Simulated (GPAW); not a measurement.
# IrRu: single point with PBE

The system is IrRu.

```
CELL_PARAMETERS angstrom
2.75769 0.00000 0.00000
0.00000 2.75769 0.00000
0.00000 0.00000 3.89974
ATOMIC_POSITIONS crystal
Ru 0.00000 0.00000 0.00000
Ir 0.50000 0.50000 0.50000
```

The cell was built by a generator and needn't be a form met in nature.

```json
{"Program": "GPAW 26.7.0", "Task": "single point", "Functional": "PBE", "Potentials or basis": "GPAW PAW data sets (gpaw-data 1.2.1)", "Cutoff": "450 eV", "Basis": "pw", "k mesh": "8 × 8 × 6", "Occupations": "fermi-dirac, width 0.05 eV", "Spin": "no spin polarisation"}
```

```json
{
  "Pressure": "-16.2 GPa",
  "Band gap on the k mesh": "none (metal or under the smearing width)"
}
```

Stress tensor (GPa, compression positive):
```
-17.02   0.00   0.00
  0.00 -17.02   0.00
  0.00   0.00 -14.59
```

Levels at points of the mesh, in eV from the Fermi level:
```
           k point  band 13  band 14  band 15  band 16  band 17  band 18
(0.00, 0.00, 0.00)    -2.86    -0.67    -0.59     1.11     1.65     1.65
(0.00, 0.00, 0.50)    -1.66    -1.44    -1.44    -0.93    -0.93    -0.04
(0.50, 0.00, 0.00)    -3.20    -2.02    -1.37    -1.00    -0.50     3.00
(0.50, 0.00, 0.50)    -2.69    -0.02     0.36     1.07     1.14     1.17
(0.50, 0.50, 0.00)     1.18     1.53     1.65     1.65     1.70     2.54
(0.50, 0.50, 0.50)    -3.50    -1.38    -0.68     1.54     1.70     8.18
```

Run time: 21 s on 1 thread of Arm Neoverse V2, on a shared host, peak memory 0.15 GiB.

Caveat: the cutoff is short for stress and forces, so pressures can be off by a GPa or more; so large a pressure means that the cell lies far from this level's equilibrium, or that cutoff or potentials fall short. Spin-orbit coupling is left out, which matters for the levels of Ir.
